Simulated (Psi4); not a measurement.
# InF (SMILES [F][In]) at B2PLYP/def2-QZVPD (density fitting, core potential, density fitting for correlation, sweep point 6)

Aim: the energy change on altering one bond length of InF at B2PLYP/def2-QZVPD (density fitting, core potential, density fitting for correlation, sweep point 6), from 2 runs. 

The results are computed with Psi4 1.11.

### 1 The molecule

InF has 2 atoms, charge 0, and is taken as a singlet. SMILES: `[F][In]`. Geometry: a GFN2-xTB relaxation, a rough one for these elements and not checked as a minimum.

Bond lengths: F1–In2 2.025 Å.

### 2 The energy at B2PLYP/def2-QZVPD (density fitting, core potential, density fitting for correlation, sweep point 6)

File job.in:

```
memory 1600 mb

molecule {
  F      0.000000     0.000000     0.000000
  In     0.000000     0.000000     2.025490
  symmetry c1
}

set {
  puream true
  scf_type df
  dft_radial_points 99
  dft_spherical_points 590
  num_frozen_docc 5
}

E = energy('b2plyp/def2-QZVPD')
```

Command:

```sh
$ psi4 job.in job.out -n 1
```

job.out:

```text
[...]
    !!!  WARNING: ECP capability is in beta. Please check occupations closely.  !!!
[...]
  Running in c1 symmetry.
[...]
  Nuclear repulsion =   49.377924757283438
[...]
  Multiplicity = 1
[...]
  Nalpha       = 15
  Nbeta        = 15
[...]
    Number of basis functions: 154
[...]
   @DF-RKS iter   1:  -289.46897835933021   -1.08984e+00   4.81764e-03 DIIS/ADIIS
[...]
   @DF-RKS iter   8:  -289.66290306118356   -1.18999e-07   7.27088e-07 DIIS
[...]
    Orbital Energies [Eh]
    ---------------------
    Doubly Occupied:
       1A    -25.245690     2A     -4.968008     3A     -3.310291
       4A     -3.310291     5A     -3.302404     6A     -1.220843
       7A     -0.873923     8A     -0.873923     9A     -0.866956
      10A     -0.866956    11A     -0.863507    12A     -0.465852
      13A     -0.415314    14A     -0.415313    15A     -0.312327
[...]
  @DF-RKS Final Energy:  -289.66290306118356
   => Energetics <=
    Nuclear Repulsion Energy =             49.3779247572834379
    One-Electron Energy =                -574.1654624389828996
    Two-Electron Energy =                 248.2111125078129987
    DFT Exchange-Correlation Energy =     -13.0864778872971446
    Empirical Dispersion Energy =           0.0000000000000000
    VV10 Nonlocal Energy =                  0.0000000000000000
    Total Energy =                       -289.6629030611834992
[...]
 Multipole Moments:
 ------------------------------------------------------------------------------------
     Multipole            Electronic (a.u.)      Nuclear  (a.u.)        Total (a.u.)
 ------------------------------------------------------------------------------------
 L = 1.  Multiply by 2.5417464519 to convert [e a0] to [Debye]
 Dipole X            :         -0.0000001            0.0000000           -0.0000001
 Dipole Y            :         -0.0000000            0.0000000           -0.0000000
 Dipole Z            :         19.5825337          -18.1564068            1.4261269
 Magnitude           :                                                    1.4261269
[...]
```

It took 9.6 s on 1 thread of AMD EPYC 7B13 (Zen 3), shared host; peak memory 0.73 GiB.

### 3 The distorted shape, same level

File input.inp:

```
memory 1600 mb

molecule mol {
  0 1
  F      0.000000     0.000000    -1.012710
  In     0.000000     0.000000     2.025490
  symmetry c1
}

set {
  basis def2-QZVPD
  puream true
  scf_type df
  dft_radial_points 99
  dft_spherical_points 590
  num_frozen_docc 5
}

e, wfn = energy('b2plyp', return_wfn=True)
print_variables()
```

Command:

```sh
$ psi4 input.inp input.out -n 1
```

input.out:

```text
[...]
    !!!  WARNING: ECP capability is in beta. Please check occupations closely.  !!!
[...]
  Running in c1 symmetry.
[...]
  Nuclear repulsion =   32.918995726624317
[...]
  Multiplicity = 1
[...]
  Nalpha       = 15
  Nbeta        = 15
[...]
    Number of basis functions: 154
[...]
   @DF-RKS iter   1:  -289.37870325698179   -1.09602e+00   4.82139e-03 DIIS/ADIIS
[...]
   @DF-RKS iter  10:  -289.57765031632704   -4.78468e-08   7.29417e-07 DIIS
[...]
    Orbital Energies [Eh]
    ---------------------
    Doubly Occupied:
       1A    -25.135115     2A     -5.041365     3A     -3.381424
       4A     -3.381424     5A     -3.378151     6A     -1.081251
       7A     -0.942700     8A     -0.942700     9A     -0.939114
      10A     -0.939114    11A     -0.937734    12A     -0.422393
      13A     -0.292554    14A     -0.292554    15A     -0.288709
[...]
  @DF-RKS Final Energy:  -289.57765031632704
   => Energetics <=
    Nuclear Repulsion Energy =             32.9189957266243169
    One-Electron Energy =                -540.9306131048168709
    Two-Electron Energy =                 231.4857726006162011
    DFT Exchange-Correlation Energy =     -13.0518055387506955
    Empirical Dispersion Energy =           0.0000000000000000
    VV10 Nonlocal Energy =                  0.0000000000000000
    Total Energy =                       -289.5776503163270377
[...]
 Multipole Moments:
 ------------------------------------------------------------------------------------
     Multipole            Electronic (a.u.)      Nuclear  (a.u.)        Total (a.u.)
 ------------------------------------------------------------------------------------
 L = 1.  Multiply by 2.5417464519 to convert [e a0] to [Debye]
 Dipole X            :          0.0000002            0.0000000            0.0000002
 Dipole Y            :          0.0000002            0.0000000            0.0000002
 Dipole Z            :         31.3726829          -27.2342965            4.1383864
 Magnitude           :                                                    4.1383864
[...]
```

Run time: 9.6 s. Hardware: 1 thread of AMD EPYC 7B13 (Zen 3), shared host; peak memory 0.69 GiB.

### 4 Outcome

At B2PLYP/def2-QZVPD (density fitting, core potential, density fitting for correlation, sweep point 6), 5 core orbitals frozen:

| quantity | value |
| --- | --- |
| first shape: total energy | -289.89822 Eh |
| first shape: HOMO energy (SCF part's orbitals) | -8.50 eV |
| first shape: LUMO energy (SCF part's orbitals) | -0.89 eV |
| first shape: HOMO–LUMO gap (SCF part's orbitals) | 7.61 eV |
| distorted shape: total energy | -289.81607 Eh |
| distorted shape: HOMO energy (SCF part's orbitals) | -7.86 eV |
| distorted shape: LUMO energy (SCF part's orbitals) | -2.14 eV |
| distorted shape: HOMO–LUMO gap (SCF part's orbitals) | 5.72 eV |
| energy change with the F1–In2 bond stretched from 2.025 to 3.038 Å | 2.235 eV |

With the F1–In2 bond stretched from 2.025 to 3.038 Å the energy rises by 2.24 eV (216 kJ/mol). The first shape isn't relaxed at this level, so the change isn't measured from a minimum.
